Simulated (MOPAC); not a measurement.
# C2H3FGaN (SMILES F[CH]1N=[CH][GaH]1): PM7

What is the vertical ionisation energy of C2H3FGaN at PM7? 

The calculation is run with MOPAC 23.2.5.

2 further runs of the same task are left out: 1 that didn't finish, 1 set aside as unsound or not needed.

## 1. The structure to begin with

C2H3FGaN: 8 atoms, total charge 0, spin state singlet. SMILES: `F[CH]1N=[CH][GaH]1`. Geometry: optimised at PM7.

Bond lengths: F1–C2 1.344 Å, C2–N3 1.496 Å, N3–C4 1.289 Å, C2–Ga5 2.054 Å, C4–Ga5 2.026 Å, C2–H6 1.104 Å, C4–H7 1.071 Å, Ga5–H8 1.509 Å. Some angles: F1–C2–N3 109.8°, F1–C2–Ga5 107.1°, N3–C2–Ga5 90.7°, C2–N3–C4 105.2°, N3–C4–Ga5 98.4°, C2–Ga5–C4 65.8°, F1–C2–H6 110.9°, N3–C2–H6 112.0°, Ga5–C2–H6 124.3°, N3–C4–H7 126.2°.

## 2. The harmonic vibrations at PM7

Contents of calc.mop:

```
PM7 FORCE THERMO(200,600,200) AUX(PRECISION=9) THREADS=1
C2H3FGaN

F -1.971272 1 -0.132983 1 0.332930 1
C -0.808545 1 0.534513 1 0.424791 1
N 0.163667 1 -0.251970 1 1.246613 1
C 1.048495 1 -0.674220 1 0.409328 1
Ga 0.262037 1 0.122517 1 -1.278979 1
H -0.967427 1 1.549498 1 0.830074 1
H 1.911296 1 -1.263754 1 0.644379 1
H 0.361805 1 0.273269 1 -2.777337 1
```

The run is started by

```console
$ mopac calc.mop
```

calc.out:

```text
MOPAC v23.2.5
PM7 CALCULATION RESULTS
[...]
           Empirical Formula: C2 H3 N F Ga  =     8 atoms
      MOLECULAR POINT GROUP   :   C1
[...]
 DIPOLE           X         Y         Z       TOTAL
 POINT-CHG.     2.512    -3.072     4.504     6.003
 HYBRID        -0.421     0.338    -0.363     0.651
 SUM            2.091    -2.734     4.140     5.384
          GRADIENT NORM =   0.11506
[...]
          ZERO POINT ENERGY      29.225 KCAL/MOL
[...]
 FREQUENCY           183.97         C 2 -- C 4         +17.5% (195.2%)      0.1%
[...]
 FREQUENCY           237.51         C 2 -- C 4         +16.1% (145.9%)      0.0%
[...]
 FREQUENCY          1770.35         N 3 -- C 4         +41.8% ( 99.7%)    100.0%
[...]
 FREQUENCY          2577.67         Ga5 -- H 8         +99.8% (100.0%)    100.0%
[...]
 FREQUENCY          2678.99         C 2 -- H 6         +96.7% ( 99.9%)     99.9%
[...]
 FREQUENCY          2752.51         C 4 -- H 7         +95.1% ( 99.9%)     99.6%
[...]
   TEMP. (K)   PARTITION FUNCTION   H.O.F.    ENTHALPY  HEAT CAPACITY ENTROPY
                                   KCAL/MOL   CAL/MOLE    CAL/K/MOL  CAL/K/MOL
 298.00  VIB.     0.4183D+01                  1516.5720    12.0582     7.9328
         ROT.     0.1426D+06                   888.2803     2.9808    26.5651
         INT.     0.5966D+06                  2404.8523    15.0390    34.4979
         TRA.     0.1429D+28                  1480.4672     4.9680    40.4929
         TOT.                       20.453    3885.3195    20.0070    74.9908
 200.00  VIB.     0.1929D+01                   555.8910     7.4282     4.0850
         ROT.     0.7843D+05                   596.1613     2.9808    25.3764
[...]
           FORCE CONSTANT IN CARTESIAN COORDINATES (Millidynes/A)
    ATOM   CHEMICAL       X               Y               Z
   NUMBER   SYMBOL  FORCE CONSTANT  FORCE CONSTANT  FORCE CONSTANT
      1       F        8.902078        0.709977        0.508654
      2       C        9.681251        5.771218        5.861908
      3       N        3.340078        5.383724       11.202823
      4       C        4.029175        6.456322       10.750215
      5      Ga        1.029857        3.896716        5.409343
      6       H        1.287314        1.709972        2.468940
      7       H        1.171047        2.932934        1.164658
      8       H        0.124276        1.508424        2.516945
[...]
 * JOB ENDED NORMALLY *
[...]
```

Wall time 0.16 s (1 thread of Arm Neoverse N1, shared host).

## 3. The doublet cation: the energy at PM7

Contents of run.mop:

```
PM7 CHARGE=1 1SCF UHF DISP DOUBLET AUX(PRECISION=6) T=10M THREADS=1
C2H3FGaN charge 1

F -1.971272 1 -0.132983 1 0.332930 1
C -0.808545 1 0.534513 1 0.424791 1
N 0.163667 1 -0.251970 1 1.246613 1
C 1.048495 1 -0.674220 1 0.409328 1
Ga 0.262037 1 0.122517 1 -1.278979 1
H -0.967427 1 1.549498 1 0.830074 1
H 1.911296 1 -1.263754 1 0.644379 1
H 0.361805 1 0.273269 1 -2.777337 1
```

The run is started by

```console
$ mopac run.mop
```

run.out:

```text
MOPAC v23.2.5
PM7 CALCULATION RESULTS
[...]
           Empirical Formula: C2 H3 N F Ga  =     8 atoms
      MOLECULAR POINT GROUP   :   C1
[...]
     SCF FIELD WAS ACHIEVED
[...]
                              SUM =        225.31807 KCAL/MOL = FINAL HEAT OF FORMATION
          TOTAL ENERGY            =       -986.62151 EV
          ELECTRONIC ENERGY       =      -2675.46688 EV
          CORE-CORE REPULSION     =       1688.84537 EV
          COSMO AREA              =        112.76 SQUARE ANGSTROMS
          COSMO VOLUME            =        100.33 CUBIC ANGSTROMS
          IONIZATION POTENTIAL    =         15.963139 EV
          ALPHA SOMO LUMO (EV)    =        -16.083 -5.996
          BETA  SOMO LUMO (EV)    =        -15.963 -8.341
          NO. OF ALPHA ELECTRONS  =         13
          NO. OF BETA  ELECTRONS  =         12
          MOLECULAR WEIGHT        =        129.7858         POINT GROUP:  C1
[...]
                             CARTESIAN COORDINATES
   1    F       -1.971272000    -0.132983000     0.332930000
   2    C       -0.808545000     0.534513000     0.424791000
   3    N        0.163667000    -0.251970000     1.246613000
   4    C        1.048495000    -0.674220000     0.409328000
   5   Ga        0.262037000     0.122517000    -1.278979000
   6    H       -0.967427000     1.549498000     0.830074000
   7    H        1.911296000    -1.263754000     0.644379000
   8    H        0.361805000     0.273269000    -2.777337000
           Empirical Formula: C2 H3 N F Ga  =     8 atoms
      MOLECULAR POINT GROUP   :   C1
[...]
              NET ATOMIC CHARGES AND DIPOLE CONTRIBUTIONS
  ATOM NO.   TYPE          CHARGE      No. of ELECS.   s-Pop       p-Pop
    1          F          -0.130568        7.1306     1.96991     5.16065
    2          C          -0.053960        4.0540     1.21947     2.83449
    3          N          -0.019500        5.0195     1.68633     3.33317
    4          C          -0.120817        4.1208     1.25074     2.87008
    5         Ga           0.728085        2.2719     1.21675     1.05517
    6          H           0.190587        0.8094     0.80941
    7          H           0.219810        0.7802     0.78019
    8          H           0.186363        0.8136     0.81364
 DIPOLE           X         Y         Z       TOTAL
 POINT-CHG.     3.664     1.066    -4.094     5.596
 HYBRID        -0.201    -0.671     2.406     2.506
 SUM            3.463     0.396    -1.687     3.872
[...]
                    (S**2)  =    0.782591
[...]
 * JOB ENDED NORMALLY *
[...]
```

It took 0.04 s on 1 thread of Arm Neoverse N1, shared host.

## 4. Outcome

Level: PM7.

| quantity | value |
| --- | --- |
| run 2, PM7: heat of formation | 20.5 kcal/mol |
| run 2, PM7: lowest harmonic wavenumber | 184 cm⁻¹ |
| run 2, PM7: highest harmonic wavenumber | 2753 cm⁻¹ |
| run 2, PM7: zero-point energy | 122.3 kJ/mol |
| doublet cation: total energy | -36.25767 Eh |
| doublet cation: HOMO energy (over α and β) | -15.96 eV |
| doublet cation: LUMO energy (over α and β) | -8.34 eV |
| doublet cation: dispersion energy | -0.99 kJ/mol |
| doublet cation: heat of formation | 225.3 kcal/mol |
| doublet cation: ⟨S²⟩ | 0.783 |
| vertical ionisation energy (to the doublet cation) | 8.884 eV |

In words: Removing an electron at fixed nuclei costs 8.88 eV (205 kcal/mol). All 18 modes (run 2, PM7) are real, so the shape is a minimum at this level.
